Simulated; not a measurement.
**TlAt (CsCl type): how the settings move a single-point run**

Aim: see which settings change the result for TlAt (CsCl type), by how much, and at what cost.

Computed with an electronic-structure code (reference: DFT r2SCAN, scalar-relativistic, plane waves, PAW, unless a step's input says otherwise).

1 further run of the same task is left out (it didn't finish).

**1. The system as given**

The structure is cubic, space group Pm-3m (No. 221). The conventional cell has a = 4.328 Å, b = 4.328 Å, c = 4.328 Å, α = 90.00°, β = 90.00°, γ = 90.00°. Tl (site symmetry m-3m) is surrounded by 8 At at 3.75 Å. At (site symmetry m-3m) has 8 Tl at 3.75 Å as nearest neighbours.

Structure file:

```
CELL_PARAMETERS angstrom
4.32770 0.00000 0.00000
0.00000 4.32770 0.00000
0.00000 0.00000 4.32770
ATOMIC_POSITIONS crystal
Tl 0.00000 0.00000 0.00000
At 0.50000 0.50000 0.50000
```

**2. The reference run**

File input.yaml:

```yaml
crystal:
  lattice:
    - [4.3277001797, 0.0, 0.0]
    - [0.0, 4.3277001797, 0.0]
    - [0.0, 0.0, 4.3277001797]
  atoms:
    - { symbol: Tl, position: [0.0, 0.0, 0.0] }
    - { symbol: At, position: [0.5, 0.5, 0.5] }
basis:
  ecutwfc: 600
  ecutrho_ratio: 5
kpoints:
  mp_grid: { grid: [6, 6, 6] }
hamiltonian:
  xc: r2scan
scf:
  occupations: { method: gaussian, width: 0.05 }
output:
  forces: true
  stress: true
  eigenvalues: true
```

Command:

```console
$ dft run input.yaml --threads 2 --pin off --max-ram 3072MiB --backend cpu --events-out ev --progress --plain --runs-dir out
```

From the output:

```text
[...]
Basis set: ecut = 600 eV, 2721 PW (Γ), exchange–correlation on 160×160×160 points (64 copies of the dense FFT grid, shifted against one another)
[...]
k-points: 20 of 216
[...]
SCF iter   1: F=—  HF=-29226.383189 eV  |F-HF|=—  |Δ(HF+E_count)|=         —  Δρ=2.71e-2  dr2=8.72e-1  dr2_τ=3.44e-2  ethr=2.30e-3  ⟨swp⟩=1.0  Hψ=2686  notcnv=0
preconditioner: auto → Resta (q_TF=auto, 2.405 Å⁻¹)  ε∞=2.9  [insulator: Δε(μ)=1.186 eV  Ē_g=13.324 eV  σ=0.050 eV  W_gap=1.00  n_scr=18 (ndim 8)  ℏωp=18.4 eV  f_vac=0.000  D(μ)=0.00/eV (n_scr^D=0)  ε∞_Penn≈2.9]
SCF iter   2: F=—  HF=-29226.074968 eV  |F-HF|=—  |Δ(HF+E_count)|=   3.08e-1  Δρ=8.64e-3  dr2=7.92e-2  dr2_τ=1.13e-2  ethr=2.29e-3  ⟨swp⟩=3.0  Hψ=783  notcnv=0
[...]
SCF iter   6: F=—  HF=-29226.066975 eV  |F-HF|=—  |Δ(HF+E_count)|=   8.34e-7  Δρ=3.19e-5  dr2=5.78e-7  dr2_τ=1.80e-7  ethr=2.33e-8  ⟨swp⟩=2.0  Hψ=760  notcnv=0
SCF iter   7: F=-29226.066976 eV  HF=-29226.066976 eV  |F-HF|=4.10e-8  |Δ(HF+E_count)|=   4.32e-7  Δρ=7.69e-6  dr2=4.63e-8  dr2_τ=4.25e-9  ethr=2.63e-10  ⟨swp⟩=7.0  Hψ=2073  notcnv=0
[...]
SCF converged after 7 iterations
Free energy (F): -29226.066976 eV
[...]
E sigma→0 (E₀):  -29226.066976 eV
Fermi energy:    7.622982 eV
[...]
  P = ⅓ Tr σ = 0.0058 GPa (0.058 kbar)
[...]
```

It took 4.5 s on 2 threads of Intel Xeon Platinum 8259CL at 2.50GHz (Skylake/Cascade Lake), shared host; peak memory 0.72 GiB.

**3. Variant: mp_grid.grid [3, 3, 3]**

Edit input.yaml of step 2 so:

```diff
@@ -12,3 +12,3 @@
 kpoints:
-  mp_grid: { grid: [6, 6, 6] }
+  mp_grid: { grid: [3, 3, 3] }
 hamiltonian:
@@ -20,2 +20 @@
   stress: true
-  eigenvalues: true
```

Command:

```console
$ dft run input.yaml --threads 2 --pin off --max-ram 3072MiB --backend cpu --events-out ev --progress --plain --runs-dir out
```

Standard output, cut to the lines that bear on the results:

```text
Warning: basis.ecutwfc = 600 eV is below the records' recommended 620 eV, and the density's cutoff is lower with it unless basis.ecutrho_ratio is high enough to keep the records' density cutoff: compare with a run at a higher cutoff
Warning: RAYON_NUM_THREADS=2 ignored (pool sized by the plan → 2); use --threads N
[...]
Pseudopotentials: kind: paw
Pseudopotential: Tl, paw, valence charge 13, recommended cutoff 500 eV (meta_gga), Tl.paw
Pseudopotential: At, paw, valence charge 25, recommended cutoff 620 eV (normal), At.paw
Functional definition: r2SCAN
[...]
Crystal: 2 atoms, lattice volume = 81.053 Å³
Basis set: ecut = 600 eV, 2721 PW (Γ), exchange–correlation on 160×160×160 points (64 copies of the dense FFT grid, shifted against one another)
Bands: 23, of which v1, the nominal top of the filled ones, is band 19 counted from 1 (18 counted from 0)
Symmetry: 48 space group operations
Space group: Pm-3m (ITA 221), of the structure as read, at distance tolerance 4.3e-5 Å
k-points: 4 of 27
[...]
SCF iter   1: F=—  HF=-29226.336007 eV  |F-HF|=—  |Δ(HF+E_count)|=         —  Δρ=2.69e-2  dr2=8.48e-1  dr2_τ=3.43e-2  ethr=2.25e-3  ⟨swp⟩=1.0  Hψ=544  notcnv=0
[...]
SCF iter   7: F=-29226.028459 eV  HF=-29226.028459 eV  |F-HF|=3.74e-8  |Δ(HF+E_count)|=   5.20e-7  Δρ=7.09e-6  dr2=4.19e-8  dr2_τ=2.47e-9  ethr=2.63e-10  ⟨swp⟩=5.0  Hψ=349  notcnv=0
[...]
SCF converged after 7 iterations
Free energy (F): -29226.028459 eV
[...]
E sigma→0 (E₀):  -29226.028459 eV
Fermi energy:    7.993791 eV
[...]
--- Forces (eV/Å), atoms counted from 1 ---
  atom   1  Tl     0.00000000     0.00000000     0.00000000
  atom   2  At     0.00000000    -0.00000000     0.00000000
[...]
--- Stress (GPa, compression-positive) ---
        0.012850       0.000000      -0.000000
       -0.000000       0.012850       0.000000
       -0.000000       0.000000       0.012850
  P = ⅓ Tr σ = 0.0128 GPa (0.128 kbar)
```

Wall time 2.2 s (2 threads of Intel Xeon Platinum 8259CL at 2.50GHz (Skylake/Cascade Lake), shared host); peak memory 0.65 GiB.

Changing the k-point mesh moves the energy by +19.3 meV/atom, and the gap on the mesh goes from 1.75 to 2.94 eV. The energy is not variational in the mesh, so the sign tells nothing. A gap read on a mesh depends on which points the mesh holds, and a coarse mesh shifts the density too. Cost: 2.2 s against 4.5 s. The variant is not converged in its settings.

**4. Changing settings: basis.precision f64, occupations.method cold, occupations.width 0.2, eigensolver.kind davidson**

Edit input.yaml of step 2 so:

```diff
@@ -11,2 +11,3 @@
   ecutrho_ratio: 5
+  precision: f64
 kpoints:
@@ -16,3 +17,4 @@
 scf:
-  occupations: { method: gaussian, width: 0.05 }
+  occupations: { method: cold, width: 0.2 }
+  eigensolver: { kind: davidson }
 output:
@@ -20,2 +22 @@
   stress: true
-  eigenvalues: true
```

Command:

```console
$ dft run input.yaml --threads 2 --pin off --max-ram 3072MiB --backend cpu --events-out ev --progress --plain --runs-dir out
```

Standard output, cut to the lines that bear on the results:

```text
Warning: basis.ecutwfc = 600 eV is below the records' recommended 620 eV, and the density's cutoff is lower with it unless basis.ecutrho_ratio is high enough to keep the records' density cutoff: compare with a run at a higher cutoff
Warning: RAYON_NUM_THREADS=2 ignored (pool sized by the plan → 2); use --threads N
[...]
Pseudopotentials: kind: paw
Pseudopotential: Tl, paw, valence charge 13, recommended cutoff 500 eV (meta_gga), Tl.paw
Pseudopotential: At, paw, valence charge 25, recommended cutoff 620 eV (normal), At.paw
Functional definition: r2SCAN
[...]
Crystal: 2 atoms, lattice volume = 81.053 Å³
Basis set: ecut = 600 eV, 2721 PW (Γ), exchange–correlation on 160×160×160 points (64 copies of the dense FFT grid, shifted against one another)
Bands: 23, of which v1, the nominal top of the filled ones, is band 19 counted from 1 (18 counted from 0)
Symmetry: 48 space group operations
Space group: Pm-3m (ITA 221), of the structure as read, at distance tolerance 4.3e-5 Å
k-points: 20 of 216
[...]
SCF converged after 7 iterations
Stability not checked: this state was not tested for a lower state beside it, because cold or Methfessel-Paxton smearing, or corrected tetrahedra, fill the levels in a way that the test cannot read (fill_not_monotonic; see scf.lower_state_search)
Free energy (F): -29226.066976 eV
F+E_penalty+E_count: -29226.066976 eV  (lagrangian_ev)
[...]
E sigma→0 (E₀):  -29226.066976 eV
Fermi energy:    7.766318 eV
Step filling:    the computed levels leave a gap of 1.7519 eV = 8.8 smearing widths at the electron count; against every level under it full and every level over it empty, smearing changes F+E_penalty+E_count by +3.11e-11 meV and its σ→0 estimate by -1.00e-8 meV
[...]
--- Forces (eV/Å), atoms counted from 1 ---
  atom   1  Tl     0.00000000     0.00000000     0.00000000
  atom   2  At     0.00000000    -0.00000000    -0.00000000
[...]
--- Stress (GPa, compression-positive) ---
        0.005874       0.000000       0.000000
        0.000000       0.005874       0.000000
        0.000000       0.000000       0.005874
  P = ⅓ Tr σ = 0.0059 GPa (0.059 kbar)
```

It took 4.4 s on 2 threads of Intel Xeon Platinum 8259CL at 2.50GHz (Skylake/Cascade Lake), shared host; peak memory 0.72 GiB.

The changed input (arithmetic precision, smearing and solver) leaves the energy the same to the digits printed.

**5. Changed: occupations.method tetrahedron, width left out**

Edit input.yaml of step 2 so:

```diff
@@ -16,3 +16,3 @@
 scf:
-  occupations: { method: gaussian, width: 0.05 }
+  occupations: { method: tetrahedron }
 output:
@@ -20,2 +20 @@
   stress: true
-  eigenvalues: true
```

Command:

```console
$ dft run input.yaml --threads 2 --pin off --max-ram 3072MiB --backend cpu --events-out ev --progress --plain --runs-dir out
```

Standard output, cut to the lines that bear on the results:

```text
Warning: output.forces, output.stress, relax.cell or npt_langevin: where a Kohn–Sham band that disperses or a degenerate level is filled in part under the method tetrahedron, the forces or the stress that this run publishes need not agree with its energy (scf.occupations.method in the [...]
Warning: basis.ecutwfc = 600 eV is below the records' recommended 620 eV, and the density's cutoff is lower with it unless basis.ecutrho_ratio is high enough to keep the records' density cutoff: compare with a run at a higher cutoff
Warning: RAYON_NUM_THREADS=2 ignored (pool sized by the plan → 2); use --threads N
[...]
Pseudopotentials: kind: paw
Pseudopotential: Tl, paw, valence charge 13, recommended cutoff 500 eV (meta_gga), Tl.paw
Pseudopotential: At, paw, valence charge 25, recommended cutoff 620 eV (normal), At.paw
Functional definition: r2SCAN
[...]
Crystal: 2 atoms, lattice volume = 81.053 Å³
Basis set: ecut = 600 eV, 2721 PW (Γ), exchange–correlation on 160×160×160 points (64 copies of the dense FFT grid, shifted against one another)
Bands: 23, of which v1, the nominal top of the filled ones, is band 19 counted from 1 (18 counted from 0)
Symmetry: 48 space group operations
Space group: Pm-3m (ITA 221), of the structure as read, at distance tolerance 4.3e-5 Å
k-points: 20 of 216
[...]
SCF iter   1: F=—  HF=-29226.383191 eV  |F-HF|=—  |Δ(HF+E_count)|=         —  Δρ=2.71e-2  dr2=8.72e-1  dr2_τ=3.44e-2  ethr=2.30e-3  ⟨swp⟩=1.0  Hψ=2702  notcnv=0
[...]
SCF iter   7: F=-29226.066976 eV  HF=-29226.066976 eV  |F-HF|=4.11e-8  |Δ(HF+E_count)|=   4.31e-7  Δρ=7.70e-6  dr2=4.63e-8  dr2_τ=4.26e-9  ethr=2.63e-10  ⟨swp⟩=5.0  Hψ=1599  notcnv=0
[...]
SCF converged after 7 iterations
Stability not checked: this state was not tested for a lower state beside it, because cold or Methfessel-Paxton smearing, or corrected tetrahedra, fill the levels in a way that the test cannot read (fill_not_monotonic; see scf.lower_state_search)
Free energy (F): -29226.066976 eV
[...]
E sigma→0 (E₀):  -29226.066976 eV
Fermi energy:    6.746366 eV
[...]
--- Forces (eV/Å), atoms counted from 1 ---
  atom   1  Tl     0.00000000     0.00000000     0.00000000
  atom   2  At     0.00000000    -0.00000000     0.00000000
[...]
--- Stress (GPa, compression-positive) ---
        0.005804       0.000000       0.000000
       -0.000000       0.005804       0.000000
        0.000000       0.000000       0.005804
  P = ⅓ Tr σ = 0.0058 GPa (0.058 kbar)
--- Band table (eV; the first three rows and the last of 20) ---
[... band rows left out ...]
[...]
```

Wall time 4.1 s (2 threads of Intel Xeon Platinum 8259CL at 2.50GHz (Skylake/Cascade Lake), shared host); peak memory 0.72 GiB.

The changed input (smearing) leaves the energy the same to the digits printed.

**6. Changed: n_extra_bands 32**

Edit input.yaml of step 2 so:

```diff
@@ -17,2 +17,3 @@
   occupations: { method: gaussian, width: 0.05 }
+  n_extra_bands: 32
 output:
@@ -20,2 +21 @@
   stress: true
-  eigenvalues: true
```

Command:

```console
$ dft run input.yaml --threads 2 --pin off --max-ram 3072MiB --backend cpu --events-out ev --progress --plain --runs-dir out
```

Standard output, cut to the lines that bear on the results:

```text
Warning: basis.ecutwfc = 600 eV is below the records' recommended 620 eV, and the density's cutoff is lower with it unless basis.ecutrho_ratio is high enough to keep the records' density cutoff: compare with a run at a higher cutoff
Warning: RAYON_NUM_THREADS=2 ignored (pool sized by the plan → 2); use --threads N
scf.n_extra_bands = 32 over 19 filled bands (N_el = 38.0): the run solves 51 bands
[...]
Pseudopotentials: kind: paw
Pseudopotential: Tl, paw, valence charge 13, recommended cutoff 500 eV (meta_gga), Tl.paw
Pseudopotential: At, paw, valence charge 25, recommended cutoff 620 eV (normal), At.paw
Functional definition: r2SCAN
[...]
Crystal: 2 atoms, lattice volume = 81.053 Å³
Basis set: ecut = 600 eV, 2721 PW (Γ), exchange–correlation on 160×160×160 points (64 copies of the dense FFT grid, shifted against one another)
Bands: 51, of which v1, the nominal top of the filled ones, is band 19 counted from 1 (18 counted from 0)
Symmetry: 48 space group operations
Space group: Pm-3m (ITA 221), of the structure as read, at distance tolerance 4.3e-5 Å
k-points: 20 of 216
[...]
SCF iter   1: F=—  HF=-29226.383243 eV  |F-HF|=—  |Δ(HF+E_count)|=         —  Δρ=2.71e-2  dr2=8.74e-1  dr2_τ=3.44e-2  ethr=2.30e-3  ⟨swp⟩=4.8  Hψ=6968  notcnv=0  defer=1
[...]
SCF iter   7: F=-29226.066976 eV  HF=-29226.066976 eV  |F-HF|=1.91e-9  |Δ(HF+E_count)|=   1.08e-7  Δρ=3.02e-6  dr2=4.75e-9  dr2_τ=9.86e-10  ethr=2.63e-10  ⟨swp⟩=4.5  Hψ=2165  notcnv=0
[...]
SCF converged after 7 iterations
Free energy (F): -29226.066976 eV
[...]
E sigma→0 (E₀):  -29226.066976 eV
Fermi energy:    7.622954 eV
[...]
--- Forces (eV/Å), atoms counted from 1 ---
  atom   1  Tl     0.00000000    -0.00000000     0.00000000
  atom   2  At     0.00000000    -0.00000000    -0.00000000
[...]
--- Stress (GPa, compression-positive) ---
        0.005950      -0.000000       0.000000
       -0.000000       0.005950       0.000000
        0.000000       0.000000       0.005950
  P = ⅓ Tr σ = 0.0059 GPa (0.059 kbar)
```

It took 5.5 s on 2 threads of Intel Xeon Platinum 8259CL at 2.50GHz (Skylake/Cascade Lake), shared host; peak memory 0.74 GiB.

Energy and cycle count are those of the reference, so the change (band count) left the result and the number of cycles as they were.

**7. Changing settings: ecutwfc 22.0 Ry**

Edit input.yaml of step 2 so:

```diff
@@ -9,3 +9,3 @@
 basis:
-  ecutwfc: 600
+  ecutwfc: "22.0 Ry"
   ecutrho_ratio: 5
@@ -20,2 +20 @@
   stress: true
-  eigenvalues: true
```

Command:

```console
$ dft run input.yaml --threads 2 --pin off --max-ram 3072MiB --backend cpu --events-out ev --progress --plain --runs-dir out
```

Standard output, cut to the lines that bear on the results:

```text
Warning: basis.ecutwfc = 299.325248705868 eV is below the records' recommended 620 eV, and the density's cutoff is lower with it unless basis.ecutrho_ratio is high enough to keep the records' density cutoff: compare with a run at a higher cutoff
Warning: basis.ecutrho_ratio = 5 (ecutrho = 1496.62624352934 eV) is below the records' recommended 2480 eV
Warning: RAYON_NUM_THREADS=2 ignored (pool sized by the plan → 2); use --threads N
[...]
Pseudopotentials: kind: paw
Pseudopotential: Tl, paw, valence charge 13, recommended cutoff 500 eV (meta_gga), Tl.paw
Pseudopotential: At, paw, valence charge 25, recommended cutoff 620 eV (normal), At.paw
Functional definition: r2SCAN
[...]
Crystal: 2 atoms, lattice volume = 81.053 Å³
Basis set: ecut = 299.325248705868 eV, 949 PW (Γ), exchange–correlation on 120×120×120 points (64 copies of the dense FFT grid, shifted against one another)
Bands: 23, of which v1, the nominal top of the filled ones, is band 19 counted from 1 (18 counted from 0)
Symmetry: 48 space group operations
Space group: Pm-3m (ITA 221), of the structure as read, at distance tolerance 4.3e-5 Å
k-points: 20 of 216
[...]
SCF iter   1: F=—  HF=-29206.399680 eV  |F-HF|=—  |Δ(HF+E_count)|=         —  Δρ=1.05e-1  dr2=4.08e0  dr2_τ=1.94e0  ethr=3.10e-3  ⟨swp⟩=5.4  Hψ=1872  notcnv=0
[...]
SCF iter   7: F=-29204.797324 eV  HF=-29204.797324 eV  |F-HF|=3.99e-9  |Δ(HF+E_count)|=   1.27e-7  Δρ=4.59e-6  dr2=2.14e-8  dr2_τ=4.21e-9  ethr=2.63e-10  ⟨swp⟩=4.7  Hψ=1521  notcnv=0
[...]
SCF converged after 7 iterations
Free energy (F): -29204.797324 eV
[...]
E sigma→0 (E₀):  -29204.797324 eV
Fermi energy:    7.638769 eV
[...]
--- Forces (eV/Å), atoms counted from 1 ---
  atom   1  Tl    -0.00000000     0.00000000    -0.00000000
  atom   2  At     0.00000000    -0.00000000     0.00000000
[...]
--- Stress (GPa, compression-positive) ---
       -0.954651       0.000000       0.000000
        0.000000      -0.954651       0.000000
        0.000000       0.000000      -0.954651
  P = ⅓ Tr σ = -0.9547 GPa (-9.547 kbar)
```

Wall time 2 s (2 threads of Intel Xeon Platinum 8259CL at 2.50GHz (Skylake/Cascade Lake), shared host); peak memory 0.48 GiB.

Changing the cutoff moves the energy by +10.63 eV/atom, and the pressure goes from 0.0 to -1.0 GPa and the gap on the mesh goes from 1.75 to 1.69 eV. The lower cutoff gives the higher energy: the smaller basis describes the state less well. Cost: 2 s against 4.5 s. These settings are too coarse to quote as the system's properties.

**8. Comparison**

| run | ending | energy change | pressure (GPa) | gap (eV) | force (eV/Å) | cycles | time |
| --- | --- | --- | --- | --- | --- | --- | --- |
| reference | converged | 0 | 0.0 | 1.75 | 0.00 | 7 | 4.5 s |
| 1: mp_grid.grid [3, 3, 3] | converged | +19.3 meV/atom | 0.0 | 2.94 | 0.00 | 7 | 2.2 s |
| 2: basis.precision f64, occupations.method cold, occupations.width 0.2, eigensolver.kind davidson | converged | 0.0 meV/atom (σ→0) | 0.0 | 1.75 | 0.00 | 7 | 4.4 s |
| 3: occupations.method tetrahedron, width left out | converged | 0.0 meV/atom (σ→0) | 0.0 | 1.75 | 0.00 | 7 | 4.1 s |
| 4: n_extra_bands 32 | converged | 0.0 meV/atom | 0.0 | 1.75 | 0.00 | 7 | 5.5 s |
| 5: ecutwfc 22.0 Ry | converged | +10.63 eV/atom | -1.0 | 1.69 | 0.00 | 7 | 2 s |

Residual by cycle in the longest SCF loop of each run; runs are numbered as in the table. The quantity is the density residual dr2, in eV.

| cycle | reference | run 1 | run 2 | run 3 | run 4 | run 5 |
| --- | --- | --- | --- | --- | --- | --- |
| 1 | 0.872 | 0.848 | 0.852 | 0.872 | 0.874 | 4.08 |
| 2 | 0.0792 | 0.0787 | 0.0855 | 0.0792 | 0.025 | 0.411 |
| 3 | 0.00485 | 0.00486 | 0.00433 | 0.00485 | 0.0058 | 0.00782 |
| 4 | 1.6e-4 | 1.6e-4 | 2.4e-4 | 1.6e-4 | 1.3e-4 | 3.4e-4 |
| 5 | 8.8e-6 | 1.2e-5 | 6.6e-6 | 8.8e-6 | 3.7e-6 | 1.4e-5 |
| 6 | 5.8e-7 | 5.6e-7 | 3.3e-7 | 5.8e-7 | 2.0e-7 | 4.5e-7 |
| 7 | 4.6e-8 | 4.2e-8 | 3.0e-8 | 4.6e-8 | 4.8e-9 | 2.1e-8 |

Of the variants the dearest is «n_extra_bands 32» (5.5 s), the cheapest «ecutwfc 22.0 Ry» (2 s), on a shared host. The gap of the reference lacks spin-orbit coupling, though the cell holds Tl and At.

The gaps are Kohn-Sham values of a semilocal functional, not quasiparticle or optical gaps. Such gaps usually fall short of the measured ones; spin-orbit coupling, left out here, narrows gaps with At, Tl, so the two errors partly cancel.
